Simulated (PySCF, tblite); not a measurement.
# C5H9NSeSi: geometry, infrared bands and NMR shifts

What infrared bands and NMR shifts should C5H9NSeSi (`C[C@@H]1C[C@H](C#N)[Se][SiH2]1`) show?

The runs use tblite 0.8.0 and PySCF 2.14.0, with density-fitted response routines of our own; the level of theory stands in each step. All values are computed, except where a source is named. Atoms count from 0, in the outputs and in this text.

## Step 1: The molecule as given

17 atoms, charge 0, multiplicity 1; geometry from: force field or distance geometry start.

Bonds of the start (Å): C0–C1 1.53, C1–C2 1.55, C2–C3 1.54, C3–C4 1.47, C4–N5 1.15, C3–Se6 1.95, Se6–Si7 2.26, Si7–C1 1.85, C0–H8 1.11, C0–H9 1.12, C0–H10 1.12, C1–H11 1.11, C2–H12 1.13, C2–H13 1.11, C3–H14 1.10, Si7–H15 1.47, Si7–H16 1.47.

## Step 2: Geometry optimisation with GFN2-xTB

Job settings and geometry (Å):

```
{"job": {"kind": "relax", "xc": "GFN2-xTB", "basis": "xTB"}, "charge": 0, "multiplicity": 1}
C     -1.707800    -1.111700     0.536400
C     -0.555900    -0.634200    -0.342800
C      0.644900    -0.164800     0.515100
C      1.673300     0.545800    -0.388500
C      2.776700     1.060000     0.439700
N      3.643700     1.473600     1.070400
Se     0.855700     2.014200    -1.377400
Si    -1.040500     0.794200    -1.415400
H     -1.386800    -1.960900     1.177000
H     -2.558800    -1.457200    -0.099300
H     -2.082100    -0.289000     1.190300
H     -0.225500    -1.478300    -0.985800
H      0.278200     0.548900     1.305800
H      1.106400    -1.035700     1.015700
H      2.084800    -0.182900    -1.106400
H     -1.368300     0.330400    -2.766700
H     -2.144900     1.559800    -0.811700
```

On the command line:

```bash
OMP_NUM_THREADS=1 python probes_run.py task.json out
```

The driver reads the jobs from task.json and runs them one after another.

The program printed:

```text
step      E/eV     max force
  0    -628.62676    1.803
  1    -628.75172    1.011
  2    -628.74941    3.279
  3    -628.79312    0.511
  4    -628.79878    0.158
  5    -628.80242    0.132
  6    -628.80532    0.125
  7    -628.80659    0.088
  8    -628.80804    0.082
  9    -628.80898    0.093
 10    -628.81000    0.108
 11    -628.81101    0.080
 12    -628.81191    0.056
 13    -628.81251    0.050
 14    -628.81294    0.067
 15    -628.81330    0.057
 16    -628.81360    0.043
 17    -628.81383    0.046
 18    -628.81406    0.040
 19    -628.81431    0.041
 20    -628.81459    0.045
 21    -628.81485    0.045
 22    -628.81509    0.061
 23    -628.81533    0.059
 24    -628.81557    0.040
 25    -628.81577    0.032
 26    -628.81592    0.030
 27    -628.81604    0.033
 28    -628.81615    0.028
 29    -628.81624    0.021
 30    -628.81630    0.015
 31    -628.81634    0.015
 32    -628.81638    0.015
 33    -628.81643    0.020
 34    -628.81649    0.020
 35    -628.81656    0.023
 36    -628.81664    0.024
 37    -628.81673    0.024
 38    -628.81685    0.028
 39    -628.81698    0.027
 40    -628.81709    0.025
 41    -628.81718    0.026
 42    -628.81726    0.022
 43    -628.81736    0.022
 44    -628.81746    0.021
 45    -628.81755    0.023
 46    -628.81762    0.020
 47    -628.81769    0.020
 48    -628.81777    0.023
 49    -628.81787    0.029
 50    -628.81798    0.032
 51    -628.81808    0.027
 52    -628.81816    0.017
 53    -628.81822    0.016
 54    -628.81826    0.015
 55    -628.81829    0.016
 56    -628.81833    0.015
 57    -628.81837    0.011
 58    -628.81839    0.011
 59    -628.81841    0.011
 60    -628.81843    0.016
 61    -628.81846    0.017
 62    -628.81849    0.017
 63    -628.81851    0.017
 64    -628.81853    0.013
 65    -628.81856    0.014
 66    -628.81859    0.015
 67    -628.81860    0.007
```

Along the way: (not every step is listed) (the energy doesn't fall at every step)

```tsv
step	energy from step 0 (eV)	largest force (eV/Å)
0	0.0000	1.8034
1	-0.1250	1.0115
2	-0.1227	3.2792
3	-0.1664	0.5110
4	-0.1720	0.1585
5	-0.1757	0.1325
6	-0.1786	0.1247
7	-0.1798	0.0884
8	-0.1813	0.0816
13	-0.1857	0.0498
18	-0.1873	0.0401
23	-0.1886	0.0588
28	-0.1894	0.0278
33	-0.1897	0.0199
38	-0.1901	0.0284
43	-0.1906	0.0222
48	-0.1910	0.0230
53	-0.1915	0.0164
58	-0.1916	0.0112
62	-0.1917	0.0171
63	-0.1917	0.0166
64	-0.1918	0.0132
65	-0.1918	0.0140
66	-0.1918	0.0146
67	-0.1918	0.0073
```

Distances of close pairs at the start and the end, largest changes first:

```tsv
bond	before (Å)	after (Å)	change (Å)
C3–Se6	1.950	2.025	+0.075
C1–Si7	1.851	1.917	+0.066
C3–C4	1.472	1.433	-0.039
C2–H12	1.127	1.094	-0.032
C0–H9	1.117	1.087	-0.030
C0–H10	1.116	1.088	-0.028
Se6–Si7	2.255	2.279	+0.024
C1–C2	1.549	1.526	-0.023
```

The next job starts from the end point, and lists it.

## Step 3: Infrared spectrum with GFN2-xTB

Job settings and geometry (Å):

```
{"job": {"kind": "ir", "xc": "GFN2-xTB", "basis": "xTB"}, "charge": 0, "multiplicity": 1}
C     -1.684948    -1.162593     0.534784
C     -0.554441    -0.622522    -0.330510
C      0.617138    -0.141535     0.520880
C      1.703894     0.481139    -0.349456
C      2.760849     1.043679     0.438037
N      3.589591     1.486236     1.090447
Se     0.907511     1.941654    -1.503692
Si    -1.089772     0.845837    -1.439843
H     -1.338991    -1.994461     1.147155
H     -2.505307    -1.514124    -0.086144
H     -2.066092    -0.389297     1.197944
H     -0.197429    -1.434333    -0.974588
H      0.268474     0.598499     1.247513
H      1.056135    -0.972915     1.081666
H      2.124011    -0.249436    -1.050157
H     -1.499964     0.410927    -2.772708
H     -2.097658     1.685275    -0.794843
```

The program printed:

```text
mode    cm-1     km/mol
  1      45.1      0.29
  2     107.2      4.63
  3     113.4      3.51
  4     214.8      1.13
  5     228.1      0.09
  6     235.2      1.31
  7     272.6      3.11
  8     336.0      0.34
  9     381.6     25.33
 10     396.8      0.80
 11     438.8      9.57
 12     484.6     59.75
 13     507.1      5.27
 14     542.5      5.55
 15     581.0     12.65
 16     635.0    238.83
 17     668.5    181.84
 18     761.5    269.67
 19     920.9      6.56
 20     948.2      1.33
 21     987.5      3.66
 22    1015.3      8.27
 23    1060.1      0.68
 24    1071.7     18.10
 25    1111.1      5.91
 26    1133.5      0.47
 27    1166.6     11.06
 28    1220.6      8.90
 29    1272.0      1.32
 30    1290.8      1.94
 31    1333.2      2.28
 32    1421.8      2.12
 33    1480.5      3.77
 34    1502.7      1.82
 35    1506.8      6.28
 36    2271.2    273.48
 37    2279.6    219.20
 38    2391.1    200.42
 39    2902.1      5.11
 40    2915.8     36.26
 41    2944.1     37.30
 42    2965.1     19.59
 43    3012.6     37.26
 44    3032.4     32.09
 45    3040.5     20.93
```

The strongest bands and the atoms that carry them (share of the mass-weighted mode):

```tsv
cm⁻¹	km/mol	atoms
485	59.8	H15 36 %, H16 33 %, Si7 17 %
635	238.8	H16 48 %, H15 25 %, C1 13 %
668	181.8	Si7 31 %, C1 25 %, H15 12 %
762	269.7	H15 48 %, H16 46 %
2271	273.5	H16 92 %
2280	219.2	H15 93 %
2391	200.4	C4 60 %, N5 40 %
2944	37.3	H13 79 %, H12 11 %
```

## Step 4: NMR shieldings: PBE0/pcSseg-1

The job, as its differences from that of step 3:

```diff
@@ -1,2 +1,2 @@
-{"job": {"kind": "ir", "xc": "GFN2-xTB", "basis": "xTB"}, "charge": 0, "multiplicity": 1}
+{"job": {"kind": "nmr", "xc": "PBE0", "basis": "pcSseg-1"}, "charge": 0, "multiplicity": 1}
 C     -1.684948    -1.162593     0.534784
```

Method: GIAO PBE0/pcSseg-1 NMR shielding, non-relativistic, gas phase.

The program printed:

```text
coarse grid: 67016 points
cycle   1  E = -2940.6837054637  dE = -5.226e-02  |g| = 8.086e-01  |ddm| = 4.007e+00
cycle   2  E = -2940.5344976436  dE =  1.492e-01  |g| = 1.031e+00  |ddm| = 1.305e+00
cycle   3  E = -2940.7149824121  dE = -1.805e-01  |g| = 4.413e-01  |ddm| = 1.102e+00
cycle   4  E = -2940.7546908190  dE = -3.971e-02  |g| = 7.674e-02  |ddm| = 3.288e-01
cycle   5  E = -2940.7558608538  dE = -1.170e-03  |g| = 2.244e-02  |ddm| = 8.981e-02
cycle   6  E = -2940.7559959221  dE = -1.351e-04  |g| = 4.670e-03  |ddm| = 2.908e-02
cycle   7  E = -2940.7560012686  dE = -5.346e-06  |g| = 1.783e-03  |ddm| = 7.028e-03
final grid: 140384 points
cycle   8  E = -2940.7561315850  dE =  3.692e-07  |g| = 2.249e-03  |ddm| = 4.512e-03
cycle   9  E = -2940.7561305042  dE =  1.081e-06  |g| = 3.122e-03  |ddm| = 5.170e-03
cycle  10  E = -2940.7561326971  dE = -2.193e-06  |g| = 4.732e-04  |ddm| = 3.030e-03
cycle  11  E = -2940.7561327453  dE = -4.822e-08  |g| = 7.764e-05  |ddm| = 3.815e-04
cycle  12  E = -2940.7561327469  dE = -1.586e-09  |g| = 1.117e-05  |ddm| = 8.748e-05
cycle  13  E = -2940.7561327469  dE = -3.001e-11  |g| = 2.046e-06  |ddm| = 1.210e-05
converged SCF energy = -2940.7561327469

GIAO shielding tensors (ppm)
atom      isotropic    diamagn.    paramagn.     s11        s22        s33       span
  0 C      169.007     244.453     -75.446    156.906    163.074    187.040     30.135
  1 C      156.611     251.532     -94.921    132.469    158.948    178.416     45.947
  2 C      138.825     249.321    -110.495    110.978    144.555    160.943     49.966
  3 C      150.887     246.332     -95.445    110.711    164.762    177.189     66.478
  4 C       62.791     258.797    -196.006    -58.775    -52.244    299.390    358.165
  5 N      -38.508     339.695    -378.203   -193.543   -191.698    269.718    463.261
  6 Se    1747.983    2999.994   -1252.011   1220.858   1361.982   2661.110   1440.252
  7 Si     358.435     879.118    -520.684    311.992    352.359    410.952     98.960
  8 H       30.075      29.000       1.075     24.838     27.665     37.723     12.886
  9 H       30.249      28.168       2.081     24.970     27.778     37.999     13.029
 10 H       30.573      29.604       0.969     26.216     28.923     36.580     10.364
 11 H       30.112      32.252      -2.140     25.843     28.805     35.687      9.844
 12 H       29.973      32.383      -2.410     26.121     29.692     34.106      7.985
 13 H       29.339      31.930      -2.591     24.020     28.637     35.359     11.339
 14 H       27.868      28.961      -1.093     23.460     25.346     34.797     11.337
 15 H       26.683      28.141      -1.458     22.476     24.184     33.388     10.912
 16 H       26.887      28.378      -1.491     22.943     24.550     33.167     10.224
```

It took 41 s on 1 thread of Intel Xeon 6975P-C, shared host; peak memory 0.96 GiB.

The references, computed at this level on geometries of the same kind, shield at (ppm): 1H TMS 31.72, 13C TMS 186.9, 29Si TMS 349.2, 15N NH3 267.7, 77Se Me2Se 1758. Their shielding less the atom's gives the shift. The references are single molecules in the gas phase, so shifts against H2O, NH3, PH3, H3PO4 or CFCl3 are not on the usual liquid scales and can be off by tens of ppm. Atoms listed in one row are averaged.

```tsv
atoms	environment	σ (ppm)	δ (ppm)
C4	nitrile carbon	62.8	124.1
C2	sp3 CH2 in a ring	138.8	48.1
C3	sp3 CH bonded to Se, α to a nitrile	150.9	36.0
C1	sp3 CH bonded to Si	156.6	30.3
C0	methyl carbon	169.0	17.9
H15	hydrogen on a silicon bonded to C, Se, in a 5-membered ring	26.68	5.03
H16	hydrogen on a silicon bonded to C, Se, in a 5-membered ring	26.89	4.83
H14	hydrogen on an sp3 CH bonded to Se, α to a nitrile	27.87	3.85
H13	hydrogen on an sp3 CH2 in a ring	29.34	2.38
H12	hydrogen on an sp3 CH2 in a ring	29.97	1.74
H11	hydrogen on an sp3 CH bonded to Si	30.11	1.61
H8, H9, H10	hydrogen on a methyl carbon	30.30	1.42
N5	nitrile nitrogen	-38.5	306.2
Se6	selenium bonded to C, Si, in a 5-membered ring	1748	10
Si7	silicon bonded to C, Se, 2 H, in a 5-membered ring	358.4	-9.3
```

Charges from the same density, by scheme (e):

```tsv
atoms	Mulliken	IAO	Hirshfeld	ESP fit
C0	-0.19	-0.41	-0.11	-0.57
C1	-0.60	-0.36	-0.10	0.04
C2	-0.11	-0.24	-0.07	-0.26
C3	-0.36	-0.23	-0.01	-0.81
C4	0.19	0.14	0.07	0.76
N5	-0.24	-0.24	-0.22	-0.55
Se6	-0.26	-0.11	-0.04	-0.10
Si7	0.69	0.62	0.30	0.40
```

Mayer bond orders: C0–C1 1.05, C1–C2 1.00, C2–C3 0.95, C3–C4 0.97, C4–N5 3.06, C3–Se6 0.99, Se6–Si7 0.94, Si7–C1 0.88.

Ring of atoms C1, C2, C3, Se6, Si7: NICS(0) -7.7, NICS(1) -4.5, NICS(1)zz -0.7 ppm (means of both faces).

## Step 5: Outcome

```
                                                              quantity                                         value
                             strongest single infrared mode (GFN2-xTB)                         2271 cm⁻¹, 273 km/mol
                                          zero-point energy (GFN2-xTB)                                 78.8 kcal/mol
                                13C shifts against TMS (PBE0/pcSseg-1)             124.1, 48.1, 36.0, 30.3, 17.9 ppm
1H shifts against TMS (PBE0/pcSseg-1, means over atoms taken as alike)  5.03, 4.83, 3.85, 2.38, 1.74, 1.61, 1.42 ppm
                                15N shifts against NH3 (PBE0/pcSseg-1)                                     306.2 ppm
                             77Se shifts against Me2Se (PBE0/pcSseg-1)                                        10 ppm
                               29Si shifts against TMS (PBE0/pcSseg-1)                                      -9.3 ppm
```

**Reading.** The optimisation took 67 steps and gained 0.192 eV; among the close pairs (by a distance rule), C3–Se6 changed most, from 1.950 to 2.025 Å. All 45 modes are real, so the xTB geometry is a minimum. The strongest single mode, at 2271 cm⁻¹, moves mainly H16. GFN2-xTB is a fitted tight-binding method: band positions and strengths are rough. Its intensities can rank the bands wrongly. C4 (nitrile carbon) lies farthest downfield among carbon, at 124.1 ppm; C≡N carbons fall here, among the sp2 signals but without a proton. At PBE0/pcSseg-1: The largest span, 1440 ppm, is at Se6, where the paramagnetic term is -1252 ppm. Spin-orbit coupling is left out, which matters for shieldings and couplings at and beside the heavy atoms.
